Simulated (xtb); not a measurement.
**C2H4BFO (SMILES BOC(=C)F): GFN2-xTB (ALPB dmf, reference state reference, symmetry threshold 0.2)**

We compute an optimisation with harmonic vibrations of C2H4BFO. 

The calculation is run with xtb 6.7.1.

6 further runs of the same task are left out: 6 set aside as unsound or not needed.

**1. Starting point**

The species is C2H4BFO (9 atoms), meant as a singlet with charge 0. As SMILES, `BOC(=C)F`. The run starts from this shape.

Bond lengths: B1–O2 1.340 Å, O2–C3 1.329 Å, C3–C4 1.322 Å, C3–F5 1.353 Å, B1–H7 1.175 Å, C4–H8 1.072 Å, C4–H9 1.072 Å. Angles: B1–O2–C3 128.5°, O2–C3–C4 125.0°, O2–C3–F5 115.1°, C4–C3–F5 119.9°, O2–B1–H7 123.1°, C3–C4–H8 120.6°, C3–C4–H9 120.3°, H8–C4–H9 119.1°. A long bond or contact: B1–H6 1.463 Å.

**2. An optimisation with harmonic vibrations at GFN2-xTB (ALPB dmf, reference state reference, symmetry threshold 0.2)**

Input file input.inp:

```
$symmetry
   desy=0.2
$opt
   exact rf
   maxdispl=0.3
$end
```

Input file coord:

```
$coord
      0.663407253311      2.350915675067      1.945195255562  b
      0.368666669653      0.100610908601      0.821960944346  o
     -0.620548264805     -0.404928624259     -1.430044575632  c
     -0.845973694211     -2.689645303454     -2.416443818164  c
     -1.426535354219      1.636051179382     -2.741514506122  f
      1.827743107738      2.216062929087      4.448264119279  h
      0.043274728254      4.265283828358      1.007532049784  h
     -1.665018791147     -2.945211864548     -4.252501720851  h
     -0.207832079186     -4.313411373300     -1.387109998081  h
$end
```

On the command line:

```bash
$ xtb coord -c 0 --uhf 0 --pop --json --input input.inp --ohess extreme --alpb dmf reference --parallel 1 > run.log
```

What it wrote:

```text
* xtb version 6.7.1
[...]
      * Solvation model:               ALPB
        Solvent                        dmf
[...]
        Solvent mass                       7.3100E+01 g/mol
[...]
          :  # basis functions                  24          :
[...]
          :  # electrons                        28          :
[...]
          :  Hamiltonian                  GFN2-xTB          :
[...]
          :  net charge                          0          :
          :  unpaired electrons                  0          :
[...]
   *** convergence criteria satisfied after 12 iterations ***
[...]
   *** GEOMETRY OPTIMIZATION CONVERGED AFTER 12 ITERATIONS ***
[...]
   *** convergence criteria satisfied after 3 iterations ***
[...]
         ::                     SUMMARY                     ::
         :::::::::::::::::::::::::::::::::::::::::::::::::::::
         :: total energy             -16.380609149799 Eh    ::
         :: total w/o Gsasa/hb       -16.372408865138 Eh    ::
         :: gradient norm              0.000059142322 Eh/a0 ::
         :: HOMO-LUMO gap              4.484828776242 eV    ::
         ::.................................................::
         :: SCC energy               -16.532538629141 Eh    ::
         :: -> isotropic ES            0.048430258175 Eh    ::
         :: -> anisotropic ES          0.002991220039 Eh    ::
         :: -> anisotropic XC         -0.002370572807 Eh    ::
         :: -> dispersion             -0.003819587316 Eh    ::
         :: -> Gsolv                  -0.009613493775 Eh    ::
         ::    -> Gelec               -0.001413209113 Eh    ::
         ::    -> Gsasa               -0.012027449358 Eh    ::
         ::    -> Ghb                 -0.001300325159 Eh    ::
         ::    -> Gshift               0.005127489855 Eh    ::
[...]
        14        2.0000           -0.4237042             -11.5296 (HOMO)
        15                         -0.2588897              -7.0447 (LUMO)
[...]
     #   Z          covCN         q      C6AA      α(0)
     1   5 b        2.684     0.336    16.644     6.854
     2   8 o        1.644    -0.255    18.243     5.766
     3   6 c        2.639     0.296    21.989     7.671
     4   6 c        2.838    -0.155    31.982     9.268
     5   9 f        0.786    -0.243    11.689     4.039
     6   1 h        0.939    -0.088     5.147     3.547
     7   1 h        0.936    -0.099     5.534     3.678
     8   1 h        0.926     0.103     1.757     2.073
     9   1 h        0.926     0.105     1.742     2.064
[...]
     #   Z sym  total        # sym  WBO       # sym  WBO       # sym  WBO
 ---------------------------------------------------------------------------
     1   5 b    3.260 --     2 o    1.228     7 h    0.968     6 h    0.963
     2   8 o    2.444 --     1 b    1.228     3 c    1.078
     3   6 c    3.853 --     4 c    1.813     2 o    1.078     5 f    0.927
     4   6 c    3.970 --     3 c    1.813     8 h    0.968     9 h    0.966
     5   9 f    1.074 --     3 c    0.927
     6   1 h    0.992 --     1 b    0.963
     7   1 h    0.990 --     1 b    0.968
     8   1 h    0.989 --     4 c    0.968
     9   1 h    0.989 --     4 c    0.966
 ---------------------------------------------------------------------------
[...]
molecular dipole:
                 x           y           z       tot (Debye)
 q only:        0.085      -0.719       0.024
   full:        0.058      -0.781      -0.046       1.993
molecular quadrupole (traceless):
[...]
 projected vibrational frequencies (cm⁻¹)
eigval :       -0.00     0.00     0.00     0.00     0.00     0.00
eigval :       72.08   252.55   345.06   398.34   533.44   619.46
eigval :      712.29   829.84   849.47   874.57   891.02   977.89
eigval :     1120.54  1197.20  1287.30  1339.43  1709.59  2566.47
eigval :     2632.27  3149.75  3196.64
 reduced masses (amu)
   1: 12.24   2: 16.72   3: 12.56   4: 13.02   5: 12.94   6: 11.40   7:  9.26   8: 10.69
   9:  4.64  10: 10.72  11: 13.49  12: 11.39  13:  1.95  14: 11.90  15:  3.40  16:  3.85
[...]
         ::                  THERMODYNAMIC                  ::
         :::::::::::::::::::::::::::::::::::::::::::::::::::::
         :: total free energy         -16.350993337671 Eh   ::
         ::.................................................::
         :: total energy              -16.380609151895 Eh   ::
         :: zero point energy           0.058219049431 Eh   ::
         :: G(RRHO) w/o ZPVE           -0.028603235207 Eh   ::
         :: G(RRHO) contrib.            0.029615814224 Eh   ::
         :::::::::::::::::::::::::::::::::::::::::::::::::::::
[...]
          | TOTAL ENERGY              -16.380609151895 Eh   |
          | TOTAL ENTHALPY            -16.315850874762 Eh   |
          | TOTAL FREE ENERGY         -16.350993337671 Eh   |
          | GRADIENT NORM               0.000059083400 Eh/α |
[...]
```

Standard error:

```text
normal termination of xtb
```

Run time: 0.21 s. Hardware: 1 thread of Intel Xeon 6975P-C (Granite Rapids), shared host.

**3. Outcome**

At GFN2-xTB (ALPB dmf, reference state reference, symmetry threshold 0.2):

| quantity | value |
| --- | --- |
| total energy at the end | -16.38061 Eh |
| dipole moment | 1.99 D |
| HOMO energy | -11.53 eV |
| LUMO energy | -7.04 eV |
| HOMO–LUMO gap | 4.48 eV |
| dispersion energy | -10.03 kJ/mol |
| solvent term in the energy | -25.2 kJ/mol |
| mean polarisability (D4 model) | 45.0 bohr³ |
| lowest harmonic wavenumber | 72 cm⁻¹ |
| highest harmonic wavenumber | 3197 cm⁻¹ |
| zero-point energy | 152.9 kJ/mol |

What this shows: At the final geometry: Bond lengths: B1–O2 1.338 Å, O2–C3 1.331 Å, C3–C4 1.321 Å, C3–F5 1.359 Å, B1–H6 1.171 Å, B1–H7 1.178 Å, C4–H8 1.073 Å, C4–H9 1.072 Å. Angles: B1–O2–C3 128.9°, O2–C3–C4 125.3°, O2–C3–F5 114.7°, C4–C3–F5 120.0°, O2–B1–H6 114.3°, O2–B1–H7 123.1°, C3–C4–H8 120.5°, C3–C4–H9 120.1°, H6–B1–H7 122.6°, H8–C4–H9 119.4°. All 21 modes are real, so the shape is a minimum at this level. Mulliken charges run from -0.25 on O2 to +0.34 on B1.
